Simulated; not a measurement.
# InSbTe3: one candidate of a structure search

Aim: relax a trial structure of InSbTe3 and see where it ends.

Program: an electronic-structure code. Level of theory: DFT PBE, scalar-relativistic, plane waves, PAW. These are calculated values, not measurements.

### 1 The structure to begin with

Symmetry: Pm-3m, No. 221, cubic system. The conventional cell has a = 5.486 Å, b = 5.486 Å, c = 5.486 Å, α = 90.00°, β = 90.00°, γ = 90.00°. In (site symmetry m-3m) is surrounded by 12 Te at 3.88 Å. Sb (site symmetry m-3m) has 6 Te at 2.74 Å in its first shell of neighbours. Te (site symmetry 4/mmm) has 2 Sb at 2.74 Å and 4 In at 3.88 Å in its first shell of neighbours.

Structure file:

```
In Sb Te
1.0
     5.48644    0.00000    0.00000
     0.00000    5.48644    0.00000
     0.00000    0.00000    5.48644
In Sb Te
1 1 3
Direct
  0.00000 0.00000 0.00000
  0.50000 0.50000 0.50000
  0.50000 0.00000 0.50000
  0.00000 0.50000 0.50000
  0.50000 0.50000 0.00000
```

A structure generator made this guess: species swapped into a database cell of YbBPd3 (Pm-3m, No. 221), with In on the Yb sites, Sb on the B sites and Te on the Pd sites. The dimensions are guesses.

### 2 The guess as it stands, on a coarse mesh

File input.yaml:

```yaml
crystal:
  lattice:
    - [5.4864392, 0.0, 0.0]
    - [0.0, 5.4864392, 0.0]
    - [0.0, 0.0, 5.4864392]
  atoms:
    - { symbol: In, position: [0.0, 0.0, 0.0] }
    - { symbol: Sb, position: [0.5, 0.5, 0.5] }
    - { symbol: Te, position: [0.5, 0.0, 0.5] }
    - { symbol: Te, position: [0.0, 0.5, 0.5] }
    - { symbol: Te, position: [0.5, 0.5, 0.0] }
basis:
  ecutwfc: 420
kpoints:
  mp_grid: { grid: [4, 4, 4] }
hamiltonian:
  xc: pbe
scf:
  occupations: { method: gaussian, width: 0.1 }
  lower_state_search: "off"
output:
  forces: true
  stress: true
  eigenvalues: true
```

Launch:

```sh
$ dft run input.yaml --threads 1 --pin off --max-ram 2560MiB --backend cpu --events-out ev --progress --plain --runs-dir out
```

The log of the run:

```text
[... 35 lines left out ...]
SCF 1 converged in 7 iterations: F = -33019.981590 eV  dr2 = 6.39e-8
SCF converged after 7 iterations
Free energy (F): -33019.981590 eV
Harris-Foulkes:  -33019.981590 eV  (|F-HF|=6.44e-8)
Internal energy: -33019.947013 eV  (E = F + TS)
E sigma→0 (E₀):  -33019.964301 eV
Entropy (-TS):   -0.034577 eV (-6.915 meV/atom)
Fermi energy:    8.135498 eV
--- Per-component energies (eV) ---
  E_band       = -1040.114870
  E_kinetic    = 993.057887
  E_local      = -7256.787242  (includes V_loc(G=0)·N_el)
  E_nonlocal   = -200.063515
  E_hartree    = 3932.724403
  E_xc         = -728.947797
  E_vxc        = -510.446825  (∫ρ·V_xc dr)
  E_paw        = -22713.464816  (= ΣΔE_a)
  E_vpaw       = -1931.339512  (= ΣTr[D̂ρ^β])
  E_aug_tail   = -0.000576  (compensation charges beyond the density's cutoff)
  E_ewald      = -7046.465357
  E_smearing   = -0.034577  (= −TS)
  E_closure    = 0.000000  (closes the sum)
  Σ components = -33019.981590   (vs F -33019.981590, Δ=0.00e0)
--- Forces (eV/Å), atoms counted from 1 ---
  atom   1  In    -0.00000000     0.00000000     0.00000000
  atom   2  Sb     0.00000000    -0.00000000    -0.00000000
  atom   3  Te    -0.00000000    -0.00000000     0.00000000
  atom   4  Te     0.00000000    -0.00000000     0.00000000
  atom   5  Te     0.00000000    -0.00000000     0.00000000
  max |Σ_I F_I| component: 4.55e-29 eV/Å
--- Stress (GPa, compression-positive) ---
        7.330582       0.000000       0.000000
        0.000000       7.330582       0.000000
        0.000000       0.000000       7.330582
  P = ⅓ Tr σ = 7.3306 GPa (73.306 kbar)
--- Band table (eV; the first three rows and the last of 10) ---
  k-point 0: bands = ["-28.3779", "-28.3751", "-28.3751", "-28.2879", "-28.2879", "-28.2879", "-28.2772", "-28.2772", "-28.2772", "-28.0941", "-28.0941", "-28.0935", "-28.0935", "-28.0935", "-28.0896", "-21.7554", "-21.7554", "-21.7085", "-21.7085", "-21.7085", "-5.9259", "-5.9259", "-5.9234", "-5.9234", "-5.9234", "-5.4043", "-1.8960", "-1.8960", "1.6643", "2.2062", "2.2062", "2.2062", "4.9679", "7.1469", "7.1469", "7.1469", "7.4179", "7.4179", "7.4179", "12.0864", "12.0864", "12.0864", "12.3599", "12.3599", "12.3599", "12.8446"]
  k-point 1: bands = ["-28.3772", "-28.3751", "-28.3735", "-28.2879", "-28.2862", "-28.2862", "-28.2787", "-28.2787", "-28.2772", "-28.0940", "-28.0935", "-28.0935", "-28.0935", "-28.0935", "-28.0902", "-21.7590", "-21.7554", "-21.7091", "-21.7091", "-21.7085", "-5.9253", "-5.9246", "-5.9242", "-5.9242", "-5.9234", "-5.2193", "-2.4365", "-1.8870", "0.8359", "2.3125", "2.3125", "4.2880", "4.4642", "6.7364", "6.7364", "7.1572", "7.3987", "7.3987", "8.0027", "10.8951", "11.7907", "11.7907", "12.2425", "12.8651", "13.4320", "13.4320"]
  k-point 2: bands = ["-28.3770", "-28.3751", "-28.3714", "-28.2879", "-28.2826", "-28.2826", "-28.2822", "-28.2822", "-28.2772", "-28.0940", "-28.0935", "-28.0935", "-28.0935", "-28.0926", "-28.0911", "-21.7626", "-21.7554", "-21.7096", "-21.7096", "-21.7085", "-5.9249", "-5.9249", "-5.9246", "-5.9234", "-5.9233", "-4.9656", "-3.0109", "-1.8778", "0.6847", "2.4315", "2.4315", "3.9396", "6.2995", "6.2995", "6.9266", "6.9337", "7.4980", "7.4980", "8.1006", "10.0220", "10.4122", "11.3911", "11.3911", "12.4469", "14.7420", "15.2331"]
  k-point 9: bands = ["-28.3715", "-28.3715", "-28.3715", "-28.2830", "-28.2830", "-28.2830", "-28.2814", "-28.2814", "-28.2814", "-28.0949", "-28.0928", "-28.0928", "-28.0925", "-28.0925", "-28.0925", "-21.7662", "-21.7662", "-21.7107", "-21.7107", "-21.7107", "-5.9294", "-5.9294", "-5.9294", "-5.9206", "-5.9206", "-3.3918", "-2.8874", "-2.8874", "-2.8874", "4.4311", "4.6339", "4.6339", "4.6339", "7.1290", "7.1290", "8.4373", "8.4373", "8.4373", "8.9384", "8.9384", "8.9384", "10.5118", "12.4130", "12.4130", "12.4130", "14.6305"]
```

Run time: 11 s. Hardware: 1 thread of Intel Xeon at 2.50GHz (Skylake/Cascade Lake), shared host; peak memory 0.46 GiB.

From the probe: pressure 7.3 GPa, largest force 0.00 eV/Å, gap on this mesh none (metal). A guess like this is first relaxed loosely on the coarse mesh.

### 3 Coarse relaxation

Edit input.yaml of step 2 so:

```diff
@@ -24 +24,6 @@
   eigenvalues: true
+relax:
+  adjacent_minimum: "off"
+  f_tol: 0.04
+  max_steps: 70
+  cell: { stress_tol: 0.4 }
```

Launch:

```sh
$ dft run input.yaml --threads 1 --pin off --max-ram 2560MiB --backend cpu --events-out ev --progress --plain --runs-dir out
```

The log of the run:

```text
Warning: RAYON_NUM_THREADS=1 ignored (pool sized by the plan → 1); use --threads N
Engine: dft, x86_64-unknown-linux-gnu
Pseudopotentials: kind: paw
Pseudopotential: In, paw, valence charge 13, recommended cutoff 420 eV (normal), In.paw
Pseudopotential: Sb, paw, valence charge 15, recommended cutoff 420 eV (normal), Sb.paw
Pseudopotential: Te, paw, valence charge 16, recommended cutoff 420 eV (normal), Te.paw
Functional definition: PBE
  parameter kappa = 0.804
  parameter beta = 0.06672455060314922
  exchange = pbe_x(kappa = kappa, mu = beta*pi^2/3)
  correlation = pbe_c(beta = beta)
Crystal: 5 atoms, lattice volume = 165.147 Å³
Basis set: ecut = 420 eV, 3239 PW (Γ), exchange–correlation on 80×80×80 points (8 copies of the dense FFT grid, shifted against one another)
Bands: 46, of which v1, the nominal top of the filled ones, is band 38 counted from 1 (37 counted from 0)
Symmetry: 48 space group operations
Space group: Pm-3m (ITA 221), of the structure as read, at distance tolerance 5.5e-5 Å
k-points: 10 of 64
Non-local potential: In, projectors of the file, l = 0: 2, l = 1: 2, l = 2: 2, l = 3: 2
Non-local potential: Sb, projectors of the file, l = 0: 2, l = 1: 2, l = 2: 2, l = 3: 2
Non-local potential: Te, projectors of the file, l = 0: 2, l = 1: 2, l = 2: 2, l = 3: 2
PAW form: soft (Blöchl's): semilocal exchange-correlation on the pseudo side does not see the compensation charge
PAW one-centre angular grid: In, 590 points (default); XC on 64 Gauss nodes
PAW one-centre angular grid: Sb, 590 points (default); XC on 64 Gauss nodes
PAW one-centre angular grid: Te, 590 points (default); XC on 64 Gauss nodes
Initial density: superposition of atomic densities (neutral atoms: chi_scale 0, normalization atom), corrected by the library's trained network
Initial wavefunctions: pseudopotential atomic-orbital guess
Functional: x = pbe(κ = 0.804, μ = 0.2195149727645171), c = pbe(β = 0.06672455060314922)
SCF iter   1: F=—  HF=-33019.991060 eV  |F-HF|=—  |Δ(HF+E_count)|=         —  Δρ=2.84e-3  dr2=4.35e-2  ethr=1.77e-3  ⟨swp⟩=8.1  Hψ=1972  notcnv=0  defer=3
preconditioner: auto → LDOS  [metal: Δε(μ)=0.107 eV  Ē_g=10.960 eV  σ=0.100 eV  W_gap=0.44  n_scr=32 (ndim 8)  ℏωp=17.3 eV  f_vac=0.019  D(μ)=5.46/eV (n_scr^D=32)  β→1.0]
SCF iter   2: F=—  HF=-33019.982563 eV  |F-HF|=—  |Δ(HF+E_count)|=   8.50e-3  Δρ=1.60e-3  dr2=3.20e-3  ethr=5.73e-5  ⟨swp⟩=2.0  Hψ=729  notcnv=0  defer=9
SCF iter   3: F=—  HF=-33019.981894 eV  |F-HF|=—  |Δ(HF+E_count)|=   6.68e-4  Δρ=6.66e-4  dr2=9.02e-4  ethr=4.21e-6  ⟨swp⟩=2.0  Hψ=823  notcnv=0  defer=9
SCF iter   4: F=—  HF=-33019.981609 eV  |F-HF|=—  |Δ(HF+E_count)|=   2.85e-4  Δρ=1.90e-4  dr2=6.87e-5  ethr=1.19e-6  ⟨swp⟩=2.0  Hψ=600  notcnv=0  defer=9
SCF iter   5: F=—  HF=-33019.981590 eV  |F-HF|=—  |Δ(HF+E_count)|=   1.87e-5  Δρ=4.28e-5  dr2=5.16e-6  ethr=9.03e-8  ⟨swp⟩=2.0  Hψ=624  notcnv=0  defer=9
SCF iter   6: F=—  HF=-33019.981590 eV  |F-HF|=—  |Δ(HF+E_count)|=   4.12e-7  Δρ=1.49e-5  dr2=6.85e-7  ethr=6.79e-9  ⟨swp⟩=2.0  Hψ=607  notcnv=0  defer=9
SCF iter   7: F=-33019.981590 eV  HF=-33019.981590 eV  |F-HF|=6.44e-8  |Δ(HF+E_count)|=   1.12e-7  Δρ=4.33e-6  dr2=6.39e-8  ethr=1.32e-10  ⟨swp⟩=12.7  Hψ=2236  notcnv=0
SCF 1 converged in 7 iterations: F = -33019.981590 eV  dr2 = 6.39e-8
relax step   1: F+E_penalty+E_count = -33019.98158974 eV  Δ(F+E_penalty+E_count) = +0.000e0 eV  max|allowed force component| = 8.578e-29 eV/Å  Δτ_max = 0.0000 Å  P = +7.331 GPa  Ω = 165.147 Å³  (7 SCF iters, dr2 threshold 1.00e-7 eV, accepted)
Crystal: 5 atoms, lattice volume = 190.497 Å³
Basis set: ecut = 420 eV, 3743 PW (Γ), exchange–correlation on 80×80×80 points (8 copies of the dense FFT grid, shifted against one another)
Initial density: handed on by an earlier stage of this run
Initial wavefunctions: those handed on with the density
iter 1 solved again at ethr=1.62e-4 eV; its pass at ethr=3.10e-3 eV (dr2=1.23e-1 eV) is discarded
SCF iter   1: F=—  HF=-33020.610185 eV  |F-HF|=—  |Δ(HF+E_count)|=         —  Δρ=4.47e-3  dr2=1.29e-1  ethr=1.62e-4  ⟨swp⟩=1.5  Hψ=2674  notcnv=0
preconditioner: auto → LDOS  [metal: Δε(μ)=0.023 eV  Ē_g=10.416 eV  σ=0.100 eV  W_gap=0.13  n_scr=32 (ndim 8)  ℏωp=16.1 eV  f_vac=0.033  D(μ)=13.42/eV (n_scr^D=146)  β→1.0]
SCF iter   2: F=—  HF=-33020.591553 eV  |F-HF|=—  |Δ(HF+E_count)|=   1.86e-2  Δρ=2.51e-3  dr2=1.26e-2  ethr=1.62e-4  ⟨swp⟩=1.9  Hψ=517  notcnv=0
SCF iter   3: F=—  HF=-33020.590123 eV  |F-HF|=—  |Δ(HF+E_count)|=   1.43e-3  Δρ=9.93e-4  dr2=4.78e-3  ethr=1.66e-5  ⟨swp⟩=2.0  Hψ=592  notcnv=0
SCF iter   4: F=—  HF=-33020.589473 eV  |F-HF|=—  |Δ(HF+E_count)|=   6.50e-4  Δρ=2.15e-4  dr2=1.84e-4  ethr=6.29e-6  ⟨swp⟩=1.7  Hψ=490  notcnv=0
SCF iter   5: F=—  HF=-33020.589377 eV  |F-HF|=—  |Δ(HF+E_count)|=   9.67e-5  Δρ=1.08e-4  dr2=1.74e-5  ethr=2.42e-7  ⟨swp⟩=2.0  Hψ=850  notcnv=0
SCF iter   6: F=—  HF=-33020.589372 eV  |F-HF|=—  |Δ(HF+E_count)|=   5.11e-6  Δρ=2.71e-5  dr2=2.25e-6  ethr=2.29e-8  ⟨swp⟩=2.0  Hψ=816  notcnv=0
SCF iter   7: F=-33020.589372 eV  HF=-33020.589372 eV  |F-HF|=2.98e-7  |Δ(HF+E_count)|=   3.01e-7  Δρ=1.34e-5  dr2=3.76e-7  ethr=6.58e-10  ⟨swp⟩=8.8  Hψ=2024  notcnv=0
SCF 2 converged in 7 iterations: F = -33020.589372 eV  dr2 = 3.76e-7
relax step   2: F+E_penalty+E_count = -33020.58937167 eV  Δ(F+E_penalty+E_count) = -6.078e-1 eV  max|allowed force component| = 7.744e-30 eV/Å  Δτ_max = 0.0000 Å  P = +1.189 GPa  Ω = 190.497 Å³  energy of the carried Pulay correction = -4.714e-3 eV  (7 SCF iters, dr2 threshold 5.00e-7 eV, accepted)
Crystal: 5 atoms, lattice volume = 196.324 Å³
Basis set: ecut = 420 eV, 3887 PW (Γ), exchange–correlation on 80×80×80 points (8 copies of the dense FFT grid, shifted against one another)
iter 1 solved again at ethr=9.23e-6 eV; its pass at ethr=3.10e-3 eV (dr2=7.02e-3 eV) is discarded
SCF iter   1: F=—  HF=-33020.616605 eV  |F-HF|=—  |Δ(HF+E_count)|=         —  Δρ=1.05e-3  dr2=7.15e-3  ethr=9.23e-6  ⟨swp⟩=2.2  Hψ=2229  notcnv=0
preconditioner: auto → LDOS  [metal: Δε(μ)=0.005 eV  Ē_g=10.352 eV  σ=0.100 eV  W_gap=0.03  n_scr=32 (ndim 8)  ℏωp=15.9 eV  f_vac=0.035  D(μ)=13.08/eV (n_scr^D=146)  β→1.0]
SCF iter   2: F=—  HF=-33020.615379 eV  |F-HF|=—  |Δ(HF+E_count)|=   1.23e-3  Δρ=6.58e-4  dr2=6.57e-4  ethr=9.23e-6  ⟨swp⟩=2.1  Hψ=559  notcnv=0
SCF iter   3: F=—  HF=-33020.615327 eV  |F-HF|=—  |Δ(HF+E_count)|=   5.22e-5  Δρ=1.72e-4  dr2=2.03e-4  ethr=8.64e-7  ⟨swp⟩=2.0  Hψ=587  notcnv=0
SCF iter   4: F=—  HF=-33020.615197 eV  |F-HF|=—  |Δ(HF+E_count)|=   1.30e-4  Δρ=8.08e-5  dr2=4.40e-5  ethr=2.68e-7  ⟨swp⟩=1.3  Hψ=466  notcnv=0
SCF iter   5: F=—  HF=-33020.615189 eV  |F-HF|=—  |Δ(HF+E_count)|=   7.54e-6  Δρ=2.38e-5  dr2=2.46e-6  ethr=5.78e-8  ⟨swp⟩=2.6  Hψ=624  notcnv=0
SCF iter   6: F=-33020.615189 eV  HF=-33020.615189 eV  |F-HF|=2.93e-8  |Δ(HF+E_count)|=   4.85e-7  Δρ=5.05e-6  dr2=7.97e-8  ethr=6.58e-10  ⟨swp⟩=7.5  Hψ=2001  notcnv=0
SCF 3 converged in 6 iterations: F = -33020.615189 eV  dr2 = 7.97e-8
relax step   3: F+E_penalty+E_count = -33020.61518876 eV  Δ(F+E_penalty+E_count) = -2.582e-2 eV  max|allowed force component| = 2.214e-29 eV/Å  Δτ_max = 0.0000 Å  P = +0.308 GPa  Ω = 196.324 Å³  energy of the carried Pulay correction = -5.705e-3 eV  (6 SCF iters, dr2 threshold 5.00e-7 eV, accepted)
Initial wavefunctions: pseudopotential atomic-orbital guess (no wavefunctions were taken with the density)
iter 1 solved again at ethr=4.37e-7 eV; its pass at ethr=3.10e-3 eV (dr2=3.32e-4 eV) is discarded
SCF iter   1: F=—  HF=-33020.615206 eV  |F-HF|=—  |Δ(HF+E_count)|=         —  Δρ=3.70e-4  dr2=1.13e-5  ethr=4.37e-7  ⟨swp⟩=3.1  Hψ=3115  notcnv=0
preconditioner: auto → LDOS  [metal: Δε(μ)=0.017 eV  Ē_g=10.364 eV  σ=0.100 eV  W_gap=0.09  n_scr=32 (ndim 8)  ℏωp=15.9 eV  f_vac=0.034  D(μ)=12.83/eV (n_scr^D=146)  β→1.0]
SCF iter   2: F=—  HF=-33020.619325 eV  |F-HF|=—  |Δ(HF+E_count)|=   4.12e-3  Δρ=4.79e-5  dr2=2.84e-6  ethr=1.48e-8  ⟨swp⟩=2.0  Hψ=841  notcnv=0
SCF iter   3: F=—  HF=-33020.619324 eV  |F-HF|=—  |Δ(HF+E_count)|=   1.32e-6  Δρ=1.62e-5  dr2=3.05e-7  ethr=3.74e-9  ⟨swp⟩=2.0  Hψ=841  notcnv=0
SCF iter   4: F=—  HF=-33020.619326 eV  |F-HF|=—  |Δ(HF+E_count)|=   2.35e-6  Δρ=2.95e-6  dr2=2.25e-8  ethr=4.02e-10  ⟨swp⟩=2.0  Hψ=611  notcnv=0
SCF iter   5: F=—  HF=-33020.619326 eV  |F-HF|=—  |Δ(HF+E_count)|=   9.94e-8  Δρ=1.13e-6  dr2=4.15e-9  ethr=4.21e-12  ⟨swp⟩=9.0  Hψ=2168  notcnv=0
SCF iter   6: F=-33020.619326 eV  HF=-33020.619326 eV  |F-HF|=2.84e-10  |Δ(HF+E_count)|=  1.82e-10  Δρ=3.42e-7  dr2=5.04e-10  ethr=4.21e-12  ⟨swp⟩=4.0  Hψ=1419  notcnv=0
SCF 4 converged in 6 iterations: F = -33020.619326 eV  dr2 = 5.04e-10
relax step   4: F+E_penalty+E_count = -33020.61932634 eV  Δ(F+E_penalty+E_count) = -4.138e-3 eV  max|allowed force component| = 1.108e-29 eV/Å  Δτ_max = 0.0000 Å  P = +0.301 GPa  Ω = 196.324 Å³  stress off target by 3.01e-1 GPa  SCF on the basis re-selected at this cell (its energy is not comparable with the rows above)  (6 SCF iters)
basis re-selected at this cell: Δ(F+E_penalty+E_count) = -4.138e-3 eV, ΔP = -0.006 GPa vs the last step (what re-selecting the basis moved, of the pressure what is left beyond the Pulay correction that the steps carried, after the strain that the cell walked since its last selection, with what the two solves' SCF thresholds leave and, on support functions, any second-order correction that the steps lacked; it is no measure of the basis error at this ecutwfc). This SCF's stress stands 3.01e-1 GPa from its target on what of the cell is left free (relax.cell.stress_tol is 4.00e-1 GPa) and its largest allowed force component is 1.11e-29 eV/Å (relax.f_tol is 4.00e-2 eV/Å): within both
SCF converged after 6 iterations
Free energy (F): -33020.619326 eV
Harris-Foulkes:  -33020.619326 eV  (|F-HF|=2.84e-10)
Internal energy: -33020.555168 eV  (E = F + TS)
E sigma→0 (E₀):  -33020.587247 eV
Entropy (-TS):   -0.064158 eV (-12.832 meV/atom)
Fermi energy:    5.914869 eV
--- Per-component energies (eV) ---
  E_band       = -1184.124387
  E_kinetic    = 983.163500
  E_local      = -7895.051784  (includes V_loc(G=0)·N_el)
  E_nonlocal   = -202.316780
  E_hartree    = 4181.165781
  E_xc         = -724.287677
  E_vxc        = -503.962542  (∫ρ·V_xc dr)
  E_paw        = -22711.455411  (= ΣΔE_a)
  E_vpaw       = -1928.288877  (= ΣTr[D̂ρ^β])
  E_aug_tail   = -0.000472  (compensation charges beyond the density's cutoff)
  E_ewald      = -6651.772325
  E_smearing   = -0.064158  (= −TS)
  E_closure    = -0.000000  (closes the sum)
  Σ components = -33020.619326   (vs F -33020.619326, Δ=0.00e0)
--- Forces (eV/Å), atoms counted from 1 ---
  atom   1  In     0.00000000    -0.00000000    -0.00000000
  atom   2  Sb    -0.00000000    -0.00000000    -0.00000000
  atom   3  Te     0.00000000     0.00000000     0.00000000
  atom   4  Te    -0.00000000     0.00000000     0.00000000
  atom   5  Te     0.00000000     0.00000000    -0.00000000
  max |Σ_I F_I| component: 7.69e-30 eV/Å
--- Stress (GPa, compression-positive) ---
        0.301177      -0.000000       0.000000
        0.000000       0.301177      -0.000000
        0.000000      -0.000000       0.301177
  P = ⅓ Tr σ = 0.3012 GPa (3.012 kbar)
--- Band table (eV; the first three rows and the last of 10) ---
  k-point 0: bands = ["-30.2956", "-30.2939", "-30.2939", "-30.2397", "-30.2397", "-30.2397", "-30.2352", "-30.2352", "-30.2352", "-30.1097", "-30.1097", "-30.1097", "-30.1094", "-30.1094", "-30.1075", "-23.4837", "-23.4837", "-23.4622", "-23.4622", "-23.4622", "-8.2009", "-8.2009", "-8.1996", "-8.1996", "-8.1996", "-6.3477", "-3.8346", "-3.8346", "-0.7067", "1.1303", "1.1303", "1.1303", "2.5405", "5.2411", "5.2411", "5.2411", "5.4384", "5.4384", "5.4384", "9.7007", "9.7007", "9.7007", "10.3092", "10.3092", "10.3092", "10.8158"]
  k-point 1: bands = ["-30.2952", "-30.2939", "-30.2935", "-30.2397", "-30.2390", "-30.2390", "-30.2359", "-30.2359", "-30.2352", "-30.1097", "-30.1097", "-30.1097", "-30.1094", "-30.1091", "-30.1077", "-23.4849", "-23.4837", "-23.4623", "-23.4623", "-23.4622", "-8.2007", "-8.2004", "-8.1998", "-8.1998", "-8.1996", "-6.1901", "-4.1414", "-3.8294", "-1.2632", "1.2152", "1.2152", "2.2327", "2.6890", "4.9498", "4.9498", "5.2610", "5.4222", "5.4222", "5.7280", "8.5254", "9.3162", "9.3162", "9.9784", "10.4575", "11.3730", "11.3730"]
  k-point 2: bands = ["-30.2950", "-30.2939", "-30.2930", "-30.2397", "-30.2375", "-30.2375", "-30.2374", "-30.2374", "-30.2352", "-30.1097", "-30.1097", "-30.1097", "-30.1094", "-30.1088", "-30.1081", "-23.4861", "-23.4837", "-23.4625", "-23.4625", "-23.4622", "-8.2005", "-8.2001", "-8.2001", "-8.1998", "-8.1996", "-5.9737", "-4.5177", "-3.8241", "-1.5075", "1.3094", "1.3094", "2.0228", "4.6222", "4.6222", "4.7551", "5.1034", "5.4899", "5.4899", "5.8312", "7.4662", "8.0781", "9.0235", "9.0235", "10.6545", "12.0023", "12.0023"]
  k-point 9: bands = ["-30.2931", "-30.2931", "-30.2931", "-30.2377", "-30.2377", "-30.2377", "-30.2370", "-30.2370", "-30.2370", "-30.1103", "-30.1094", "-30.1094", "-30.1087", "-30.1087", "-30.1087", "-23.4872", "-23.4872", "-23.4628", "-23.4628", "-23.4628", "-8.2013", "-8.2013", "-8.2013", "-8.1989", "-8.1989", "-4.4561", "-4.4561", "-4.4561", "-4.4014", "2.3481", "3.2676", "3.2676", "3.2676", "5.1282", "5.1282", "6.1489", "6.1489", "6.1489", "6.5554", "6.5554", "6.5554", "7.4958", "9.7892", "9.7892", "9.7892", "12.2961"]
--- Relaxed structure (3 steps of the walk, 3 accepted, 1 SCFs on fresh bases) ---
  F+E_penalty+E_count = -33020.61932634 eV   max|allowed force component| = 1.108e-29 eV/Å   (the final SCF, on the basis selected at the relaxed cell)
  cell:  # Å, volume = 196.3241 Å³
    - [5.811985417248186, -5.1257822999056115e-34, 1.2839532962581571e-33]
    - [2.577937477643331e-34, 5.811985417248186, 1.2839532962581572e-34]
    - [1.5407439555097887e-33, 1.925929944387236e-34, 5.811985417248186]
  atoms:
    - { symbol: In, position: [2.1336321276009224e-35, -1.3694005686106334e-35, 3.6566103300137864e-37] }
    - { symbol: Sb, position: [0.5, 0.5, 0.5] }
    - { symbol: Te, position: [0.5, 2.943571315728044e-36, 0.5] }
    - { symbol: Te, position: [-8.099391881060963e-36, 0.5, 0.5] }
    - { symbol: Te, position: [0.5, 0.5, -1.8283051649885073e-37] }
```

Wall time 49 s (1 thread of Intel Xeon at 2.50GHz (Skylake/Cascade Lake), shared host); peak memory 0.5 GiB.

The steps of the relaxation:

```
step  E - E(step 1) (eV/cell)  largest force component (eV/Å)  pressure (GPa)  volume (Å³)
   1                   0.0000                          0.0000            7.33       165.15
   2                  -0.6078                          0.0000            1.19       190.50
   3                  -0.6336                          0.0000            0.31       196.32
   4                  -0.6377                          0.0000            0.30       196.32
```

Step 1 is the start. Step 4 repeats the geometry before it on a plane-wave basis chosen anew for that cell, so its energy need not be comparable with the rows above.

|  | before | after | change |
| --- | --- | --- | --- |
| a (Å) | 5.486 | 5.812 | +5.9 % |
| b (Å) | 5.486 | 5.812 | +5.9 % |
| c (Å) | 5.486 | 5.812 | +5.9 % |
| volume (Å³/atom) | 33.03 | 39.26 | +18.9 % |
| shortest distance (Å) | 2.743 | 2.906 | +5.9 % |
| space group (0.01 Å) | Pm-3m | Pm-3m | same |

The run keeps the 48 symmetry operations of the start, so it could not have lowered the symmetry.

(Continued in part 2 of 2.)
